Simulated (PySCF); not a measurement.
# C₂H₇ClO₂Si: core binding energies at several levels of theory

How much do the core binding energies of C₂H₇ClO₂Si (`CO[SiH](Cl)OC`) depend on the level of theory, and what does each level cost?

Computed with PySCF 2.14.0, with density-fitted response routines of our own, on a single molecule in the gas phase. Atoms count from 0, in the outputs and in this text.

## (1) The starting structure

13 atoms, charge 0, multiplicity 1; geometry from: GFN2-xTB. The atoms were then displaced at random by about 0.01 Å, so the start is not that level's minimum.

Bonds of the start (Å): C0–O1 1.38, O1–Si2 1.61, Si2–Cl3 1.98, Si2–O4 1.62, O4–C5 1.40, C0–H6 1.07, C0–H7 1.12, C0–H8 1.12, Si2–H9 1.47, C5–H10 1.09, C5–H11 1.09, C5–H12 1.07.

## (2) Relaxing the molecule at PBE0-D3(BJ)/def2-SVP

The job: settings as JSON, then the geometry in Å.

```
{"job": {"xc": "PBE0", "basis": "def2-SVP", "d3": "d3bj", "grid": 1, "shake": 0.01, "kind": "geom"}, "charge": 0, "multiplicity": 1}
C     -2.265360    -0.627160    -0.340960
O     -0.899600    -0.444710    -0.352170
Si    -0.030290     0.911850    -0.279980
Cl    -0.477490     2.197250    -1.723640
O      1.511690     0.530000    -0.616820
C      2.388460    -0.369500    -0.008350
H     -2.496560    -1.601560    -0.723570
H     -2.750650     0.149880    -0.986140
H     -2.674940    -0.498590     0.690560
H     -0.164110     1.556820     1.038070
H      2.621580    -1.163120    -0.715490
H      1.964310    -0.825000     0.892280
H      3.278800     0.166960     0.254620
```

Command:

```
$ OMP_NUM_THREADS=1 python probes_run.py task.json out
```

This one command runs all jobs of the session in turn.

Standard output:

```text
step   0  E = -979.73899180  max force = 0.032263
step   1  E = -979.74502206  max force = 0.007033
step   2  E = -979.74547555  max force = 0.003084
step   3  E = -979.74565650  max force = 0.002442
step   4  E = -979.74572637  max force = 0.001876
step   5  E = -979.74578295  max force = 0.002164
step   6  E = -979.74583466  max force = 0.001997
step   7  E = -979.74590054  max force = 0.001300
step   8  E = -979.74599691  max force = 0.002408
step   9  E = -979.74615307  max force = 0.003725
step  10  E = -979.74631523  max force = 0.004916
step  11  E = -979.74649440  max force = 0.003546
step  12  E = -979.74661569  max force = 0.001875
step  13  E = -979.74666361  max force = 0.001463
step  14  E = -979.74670826  max force = 0.002069
step  15  E = -979.74671692  max force = 0.001309
step  16  E = -979.74672695  max force = 0.001700
step  17  E = -979.74674404  max force = 0.002398
step  18  E = -979.74681025  max force = 0.004311
step  19  E = -979.74691510  max force = 0.004164
step  20  E = -979.74706267  max force = 0.001724
step  21  E = -979.74765124  max force = 0.010652
step  22  E = -979.74795047  max force = 0.004743
step  23  E = -979.74920922  max force = 0.007120
step  24  E = -979.74965347  max force = 0.005002
step  25  E = -979.75003097  max force = 0.001634
step  26  E = -979.75025025  max force = 0.000929
step  27  E = -979.75019691  max force = 0.002019
step  28  E = -979.75033797  max force = 0.000902
step  29  E = -979.75033436  max force = 0.000420
step  30  E = -979.75033534  max force = 0.000275
step  31  E = -979.75033702  max force = 0.000326
optimisation converged
```

Run time: 5.9 min. Hardware: 1 thread of Arm Neoverse N1, shared host; peak memory 0.53 GiB.

The steps of the relaxation: (the energy doesn't fall at every step)

```tsv
step	energy from step 0 (eV)	largest force component (eV/Å)
0	0.0000	1.6590
1	-0.1641	0.3617
2	-0.1764	0.1586
3	-0.1814	0.1256
4	-0.1833	0.0965
5	-0.1848	0.1113
6	-0.1862	0.1027
7	-0.1880	0.0668
8	-0.1906	0.1238
9	-0.1949	0.1915
10	-0.1993	0.2528
11	-0.2042	0.1823
12	-0.2075	0.0964
13	-0.2088	0.0752
14	-0.2100	0.1064
15	-0.2102	0.0673
16	-0.2105	0.0874
17	-0.2109	0.1233
18	-0.2128	0.2217
19	-0.2156	0.2141
20	-0.2196	0.0887
21	-0.2356	0.5477
22	-0.2438	0.2439
23	-0.2780	0.3661
24	-0.2901	0.2572
25	-0.3004	0.0840
26	-0.3064	0.0478
27	-0.3049	0.1038
28	-0.3087	0.0464
29	-0.3086	0.0216
30	-0.3087	0.0141
31	-0.3087	0.0168
```

Distances of close pairs at the start and the end, largest changes first:

```tsv
bond	before (Å)	after (Å)	change (Å)
Si2–Cl3	1.984	2.073	+0.089
C5–H12	1.072	1.104	+0.031
O1–Si2	1.613	1.643	+0.030
C0–H6	1.072	1.100	+0.028
C0–O1	1.378	1.402	+0.024
C0–H7	1.121	1.104	-0.017
C5–H10	1.088	1.103	+0.014
C0–H8	1.117	1.104	-0.013
```

The final coordinates are the input of the step that follows.

```tsv
at the end point	value
point group (found at 0.08 Å tolerance)	C1
rotational constants (GHz, main isotopes)	2.549, 1.936, 1.318
dipole moment (D)	1.30
```

## (3) X-ray photoelectron lines: SCAN, X2C

The job: settings as JSON, then the geometry in Å.

```
{"job": {"kind": "xps"}, "charge": 0, "multiplicity": 1}
C     -2.183959    -0.727653    -0.544126
O     -0.960880    -0.482067     0.096017
Si    -0.126135     0.930225     0.190615
Cl    -0.128623     1.772080    -1.704270
O      1.406304     0.615117     0.663965
C      2.331566    -0.182018    -0.033566
H     -2.328929    -1.815355    -0.619386
H     -2.203395    -0.300711    -1.561602
H     -3.030810    -0.307399     0.026214
H     -0.696154     1.898218     1.148160
H      1.979302    -1.223164    -0.122214
H      3.280896    -0.177889     0.520749
H      2.516325     0.212825    -1.047431
```

Method: delta-SCF UKS SCAN, pcX-2 on the ionised atom, pcseg-1 elsewhere, spin-free X2C.

Standard output:

```text
ground state, core basis on atom 0 (C), 158 functions
  cycle   1  E = -982.37146757  |g| = 8.37e-01
  cycle   2  E = -982.02578116  |g| = 1.57e+00
  cycle   3  E = -982.50493188  |g| = 1.42e-01
  cycle   4  E = -982.50931847  |g| = 5.20e-02
  cycle   5  E = -982.51008375  |g| = 1.33e-02
  cycle   6  E = -982.51011970  |g| = 4.92e-03
  cycle   7  E = -982.51012561  |g| = 1.83e-03
  cycle   8  E = -982.51012616  |g| = 4.32e-04
  E(ground) = -982.55880407 Eh
hole in C 1s of atom 0
  cycle   1  E = -971.20731902  |g| = 1.50e+00
  cycle   2  E = -968.45001534  |g| = 2.51e+00
  cycle   3  E = -971.29924214  |g| = 1.03e+00
  cycle   4  E = -971.69305883  |g| = 3.98e-01
  cycle   5  E = -971.74711754  |g| = 1.46e-01
  cycle   6  E = -971.75316346  |g| = 6.77e-02
  cycle   7  E = -971.75490589  |g| = 2.15e-02
  cycle   8  E = -971.75508501  |g| = 6.49e-03
  cycle   9  E = -971.75510811  |g| = 2.20e-03
  cycle  10  E = -971.75511292  |g| = 1.16e-03
  cycle  11  E = -971.75511416  |g| = 4.18e-04
  E(ion) = -971.80229684 Eh   <S^2> = 0.7715   hole on atom = 1.000   binding energy = 292.699 eV
ground state, core basis on atom 1 (O), 158 functions
  cycle   1  E = -982.54271284  |g| = 1.01e-01
  cycle   2  E = -982.54167963  |g| = 8.94e-02
  cycle   3  E = -982.54254301  |g| = 5.85e-02
  cycle   4  E = -982.54312751  |g| = 5.79e-03
  cycle   5  E = -982.54313727  |g| = 1.49e-03
  cycle   6  E = -982.54313763  |g| = 4.30e-04
  E(ground) = -982.58898450 Eh
hole in O 1s of atom 1
  cycle   1  E = -961.92809163  |g| = 2.23e+00
  cycle   2  E = -961.36047158  |g| = 2.26e+00
  cycle   3  E = -962.67352087  |g| = 4.77e-01
  cycle   4  E = -962.70650351  |g| = 3.39e-01
  cycle   5  E = -962.75144885  |g| = 8.76e-02
  cycle   6  E = -962.75387642  |g| = 3.19e-02
  cycle   7  E = -962.75449282  |g| = 5.12e-03
  cycle   8  E = -962.75450889  |g| = 1.47e-03
  cycle   9  E = -962.75450837  |g| = 6.22e-04
  cycle  10  E = -962.75450717  |g| = 2.03e-04
  E(ion) = -962.80014449 Eh   <S^2> = 0.7622   hole on atom = 1.000   binding energy = 538.482 eV
ground state, core basis on atom 2 (Si), 169 functions
  cycle   1  E = -982.62092526  |g| = 3.04e-01
  cycle   2  E = -982.61783757  |g| = 1.67e-01
  cycle   3  E = -982.61741860  |g| = 1.69e-01
  cycle   4  E = -982.62264419  |g| = 2.21e-02
  cycle   5  E = -982.62272914  |g| = 4.52e-03
  cycle   6  E = -982.62273146  |g| = 1.04e-03
  cycle   7  E = -982.62273139  |g| = 4.34e-04
  E(ground) = -982.62994753 Eh
hole in Si 1s of atom 2
  cycle   1  E = -913.63234759  |g| = 4.35e+00
  cycle   2  E = -913.33862015  |g| = 2.38e+00
  cycle   3  E = -913.97156839  |g| = 1.12e+00
  cycle   4  E = -914.62453046  |g| = 3.68e-01
  cycle   5  E = -914.66688890  |g| = 1.80e-01
  cycle   6  E = -914.67951495  |g| = 6.08e-02
  cycle   7  E = -914.68118980  |g| = 1.40e-02
  cycle   8  E = -914.68131697  |g| = 4.38e-03
  cycle   9  E = -914.68132230  |g| = 2.59e-03
  cycle  10  E = -914.68132611  |g| = 1.03e-03
  cycle  11  E = -914.68132694  |g| = 2.88e-04
  E(ion) = -914.69402464 Eh   <S^2> = 0.7522   hole on atom = 1.000   binding energy = 1848.631 eV
hole in Si 2p of atom 2
  cycle   1  E = -978.29688387  |g| = 1.25e+00
  cycle   2  E = -977.91684836  |g| = 1.36e+00
  cycle   3  E = -978.51307424  |g| = 4.43e-01
  cycle   4  E = -978.61233580  |g| = 1.22e-01
  cycle   5  E = -978.61517162  |g| = 7.86e-02
  cycle   6  E = -978.61788218  |g| = 1.79e-02
  cycle   7  E = -978.61804900  |g| = 4.23e-03
  cycle   8  E = -978.61805933  |g| = 1.71e-03
  cycle   9  E = -978.61806071  |g| = 8.09e-04
  cycle  10  E = -978.61806124  |g| = 3.29e-04
  E(ion) = -978.63381088 Eh   <S^2> = 0.7515   hole on atom = 1.003   binding energy = 108.740 eV
  2p3/2 = 108.489 eV   2p1/2 = 109.116 eV
ground state, core basis on atom 3 (Cl), 169 functions
  cycle   1  E = -982.69418479  |g| = 4.86e-01
  cycle   2  E = -982.69401223  |g| = 6.79e-02
  cycle   3  E = -982.69310328  |g| = 9.24e-02
  cycle   4  E = -982.69478518  |g| = 1.55e-02
  cycle   5  E = -982.69482198  |g| = 5.26e-03
  cycle   6  E = -982.69483119  |g| = 7.34e-04
  cycle   7  E = -982.69482932  |g| = 1.65e-04
  E(ground) = -982.72715843 Eh
hole in Cl 1s of atom 3
  cycle   1  E = -877.49825578  |g| = 5.47e+00
  cycle   2  E = -877.98693339  |g| = 2.16e+00
  cycle   3  E = -878.40908217  |g| = 8.85e-01
  cycle   4  E = -878.64320719  |g| = 5.05e-01
  cycle   5  E = -878.73357693  |g| = 1.41e-01
  cycle   6  E = -878.74096358  |g| = 2.24e-02
  cycle   7  E = -878.74108423  |g| = 1.44e-02
  cycle   8  E = -878.74117015  |g| = 4.70e-03
  cycle   9  E = -878.74117813  |g| = 2.56e-03
  cycle  10  E = -878.74118075  |g| = 2.00e-04
  E(ion) = -878.78171380 Eh   <S^2> = 0.7520   hole on atom = 1.000   binding energy = 2828.500 eV
hole in Cl 2p of atom 3
  cycle   1  E = -974.63380687  |g| = 1.71e+00
  cycle   2  E = -974.63431126  |g| = 1.27e+00
  cycle   3  E = -975.01442980  |g| = 4.38e-01
  cycle   4  E = -975.08067736  |g| = 2.09e-01
  cycle   5  E = -975.09603362  |g| = 3.70e-02
  cycle   6  E = -975.09664485  |g| = 1.11e-02
  cycle   7  E = -975.09669610  |g| = 4.60e-03
  cycle   8  E = -975.09670709  |g| = 1.13e-03
  cycle   9  E = -975.09670696  |g| = 5.79e-04
  cycle  10  E = -975.09670675  |g| = 1.23e-04
  E(ion) = -975.13819597 Eh   <S^2> = 0.7520   hole on atom = 1.001   binding energy = 206.506 eV
  2p3/2 = 205.921 eV   2p1/2 = 207.575 eV
```

Run time: 71 s. Hardware: 1 thread of Arm Neoverse N1, shared host; peak memory 0.63 GiB.

Binding energies by hole, beside the orbital energy of the ground state; the difference holds orbital relaxation and, for a density functional, its self-interaction error:

```tsv
hole	stands for	environment	ΔSCF (eV; 2p as the shell's mean)	−ε (eV)	⟨S²⟩
C1s on C0	C0, C5	methyl carbon bonded to O	292.70	275.2	0.771
O1s on O1	O1, O4	oxygen bonded to C, Si	538.48	517.0	0.762
Si1s on Si2	Si2	silicon bonded to Cl, 2 O, H	1848.63	1795.1	0.752
Si2p on Si2	Si2	silicon bonded to Cl, 2 O, H	108.70	97.7	0.751
Cl1s on Cl3	Cl3	chlorine bonded to Si	2828.50	2763.5	0.752
Cl2p on Cl3	Cl3	chlorine bonded to Si	206.47	193.3	0.752
```

Each hole run stands for the others of its class of like atoms.

With the spin-orbit splitting: Si2 2p3/2 108.49, 2p1/2 109.12 eV; Cl3 2p3/2 205.92, 2p1/2 207.57 eV. The table gives each 2p level as the mean over the whole 2p shell (two parts 2p3/2, one part 2p1/2), which differs a little from the single hole in the log.

## (4) Core holes by ΔSCF: B3LYP, X2C

The job, as its differences from that of step 3:

```diff
@@ -1,2 +1,2 @@
-{"job": {"kind": "xps"}, "charge": 0, "multiplicity": 1}
+{"job": {"kind": "xps", "xc": "B3LYP"}, "charge": 0, "multiplicity": 1}
 C     -2.183959    -0.727653    -0.544126
```

With the program's defaults for keys left out, this is: delta-SCF UKS B3LYP, pcX-2 on the ionised atom, pcseg-1 elsewhere, spin-free X2C.

Standard output:

```text
ground state, core basis on atom 0 (C), 158 functions
  cycle   1  E = -982.46600327  |g| = 8.60e-01
  cycle   2  E = -982.19826950  |g| = 1.46e+00
  cycle   3  E = -982.60569752  |g| = 1.06e-01
  cycle   4  E = -982.60805261  |g| = 4.21e-02
  cycle   5  E = -982.60857253  |g| = 7.42e-03
  cycle   6  E = -982.60858339  |g| = 3.26e-03
  cycle   7  E = -982.60858638  |g| = 7.05e-04
  cycle   8  E = -982.60858562  |g| = 1.60e-04
  E(ground) = -982.60820751 Eh
hole in C 1s of atom 0
  cycle   1  E = -971.30799120  |g| = 1.50e+00
  cycle   2  E = -969.15805529  |g| = 2.44e+00
  cycle   3  E = -971.57279961  |g| = 8.18e-01
  cycle   4  E = -971.79932904  |g| = 3.71e-01
  cycle   5  E = -971.84659135  |g| = 8.89e-02
  cycle   6  E = -971.84940914  |g| = 2.68e-02
  cycle   7  E = -971.84970582  |g| = 9.60e-03
  cycle   8  E = -971.84974291  |g| = 3.32e-03
  cycle   9  E = -971.84974894  |g| = 1.07e-03
  cycle  10  E = -971.84975019  |g| = 4.84e-04
  E(ion) = -971.84932625 Eh   <S^2> = 0.7608   hole on atom = 1.000   binding energy = 292.764 eV
ground state, core basis on atom 1 (O), 158 functions
  cycle   1  E = -982.63931672  |g| = 6.97e-02
  cycle   2  E = -982.63902134  |g| = 5.29e-02
  cycle   3  E = -982.63928914  |g| = 3.55e-02
  cycle   4  E = -982.63949789  |g| = 2.60e-03
  cycle   5  E = -982.63950057  |g| = 7.45e-04
  cycle   6  E = -982.63949894  |g| = 1.72e-04
  E(ground) = -982.63884385 Eh
hole in O 1s of atom 1
  cycle   1  E = -962.03861944  |g| = 2.24e+00
  cycle   2  E = -961.62485550  |g| = 2.21e+00
  cycle   3  E = -962.81750280  |g| = 3.59e-01
  cycle   4  E = -962.84152190  |g| = 2.15e-01
  cycle   5  E = -962.85958319  |g| = 5.06e-02
  cycle   6  E = -962.86038501  |g| = 1.56e-02
  cycle   7  E = -962.86052842  |g| = 2.07e-03
  cycle   8  E = -962.86052970  |g| = 7.07e-04
  cycle   9  E = -962.86053020  |g| = 2.56e-04
  E(ion) = -962.85963740 Eh   <S^2> = 0.7568   hole on atom = 1.000   binding energy = 538.220 eV
ground state, core basis on atom 2 (Si), 169 functions
  cycle   1  E = -982.69184893  |g| = 1.79e-01
  cycle   2  E = -982.69108606  |g| = 1.05e-01
  cycle   3  E = -982.69187130  |g| = 7.51e-02
  cycle   4  E = -982.69287449  |g| = 1.44e-02
  cycle   5  E = -982.69290943  |g| = 2.53e-03
  cycle   6  E = -982.69291011  |g| = 4.38e-04
  E(ground) = -982.69245158 Eh
hole in Si 1s of atom 2
  cycle   1  E = -913.73920209  |g| = 4.39e+00
  cycle   2  E = -913.75296275  |g| = 2.21e+00
  cycle   3  E = -914.34158166  |g| = 9.44e-01
  cycle   4  E = -914.76012210  |g| = 3.26e-01
  cycle   5  E = -914.79798239  |g| = 1.33e-01
  cycle   6  E = -914.80519256  |g| = 2.96e-02
  cycle   7  E = -914.80561609  |g| = 6.41e-03
  cycle   8  E = -914.80563914  |g| = 1.65e-03
  cycle   9  E = -914.80564000  |g| = 8.21e-04
  cycle  10  E = -914.80564035  |g| = 2.20e-04
  E(ion) = -914.80512638 Eh   <S^2> = 0.7517   hole on atom = 1.000   binding energy = 1847.308 eV
hole in Si 2p of atom 2
  cycle   1  E = -978.37402922  |g| = 1.24e+00
  cycle   2  E = -978.18112680  |g| = 1.21e+00
  cycle   3  E = -978.63402618  |g| = 3.54e-01
  cycle   4  E = -978.69434991  |g| = 9.19e-02
  cycle   5  E = -978.69624260  |g| = 5.51e-02
  cycle   6  E = -978.69756607  |g| = 8.79e-03
  cycle   7  E = -978.69761070  |g| = 1.26e-03
  cycle   8  E = -978.69761023  |g| = 6.40e-04
  cycle   9  E = -978.69761021  |g| = 3.45e-04
  E(ion) = -978.69715254 Eh   <S^2> = 0.7520   hole on atom = 1.002   binding energy = 108.718 eV
  2p3/2 = 108.457 eV   2p1/2 = 109.080 eV
ground state, core basis on atom 3 (Cl), 169 functions
  cycle   1  E = -982.79127093  |g| = 2.64e-01
  cycle   2  E = -982.79131128  |g| = 5.44e-02
  cycle   3  E = -982.79116416  |g| = 5.53e-02
  cycle   4  E = -982.79172117  |g| = 1.19e-02
  cycle   5  E = -982.79174391  |g| = 2.45e-03
  cycle   6  E = -982.79174412  |g| = 2.84e-04
  E(ground) = -982.79162586 Eh
hole in Cl 1s of atom 3
  cycle   1  E = -877.68894086  |g| = 5.52e+00
  cycle   2  E = -878.30925562  |g| = 2.09e+00
  cycle   3  E = -878.77037504  |g| = 6.71e-01
  cycle   4  E = -878.87918061  |g| = 3.82e-01
  cycle   5  E = -878.93207965  |g| = 9.68e-02
  cycle   6  E = -878.93550579  |g| = 8.02e-03
  cycle   7  E = -878.93553148  |g| = 4.23e-03
  cycle   8  E = -878.93553963  |g| = 3.08e-04
  E(ion) = -878.93536251 Eh   <S^2> = 0.7512   hole on atom = 1.000   binding energy = 2826.073 eV
hole in Cl 2p of atom 3
  cycle   1  E = -974.75503657  |g| = 1.66e+00
  cycle   2  E = -974.87339516  |g| = 1.17e+00
  cycle   3  E = -975.18675262  |g| = 2.68e-01
  cycle   4  E = -975.20582486  |g| = 1.63e-01
  cycle   5  E = -975.21552374  |g| = 1.86e-02
  cycle   6  E = -975.21567758  |g| = 3.62e-03
  cycle   7  E = -975.21568173  |g| = 7.75e-04
  cycle   8  E = -975.21568336  |g| = 1.70e-04
  E(ion) = -975.21560757 Eh   <S^2> = 0.7520   hole on atom = 1.001   binding energy = 206.154 eV
  2p3/2 = 205.518 eV   2p1/2 = 207.167 eV
```

Run time: 1.7 min. Hardware: 1 thread of Arm Neoverse N1, shared host; peak memory 0.75 GiB.

Binding energies by hole, beside the orbital energy of the ground state; the difference holds orbital relaxation and, for a density functional, its self-interaction error:

```tsv
hole	stands for	environment	ΔSCF (eV; 2p as the shell's mean)	−ε (eV)	⟨S²⟩
C1s on C0	C0, C5	methyl carbon bonded to O	292.76	278.6	0.761
O1s on O1	O1, O4	oxygen bonded to C, Si	538.22	521.2	0.757
Si1s on Si2	Si2	silicon bonded to Cl, 2 O, H	1847.31	1804.7	0.752
Si2p on Si2	Si2	silicon bonded to Cl, 2 O, H	108.67	100.4	0.752
Cl1s on Cl3	Cl3	chlorine bonded to Si	2826.07	2771.9	0.751
Cl2p on Cl3	Cl3	chlorine bonded to Si	206.07	196.1	0.752
```

Each hole run stands for the others of its class of like atoms.

With the spin-orbit splitting: Si2 2p3/2 108.46, 2p1/2 109.08 eV; Cl3 2p3/2 205.52, 2p1/2 207.17 eV. The table gives each 2p level as the mean over the whole 2p shell (two parts 2p3/2, one part 2p1/2), which differs a little from the single hole in the log.

(Continued in part 2 of 4.)
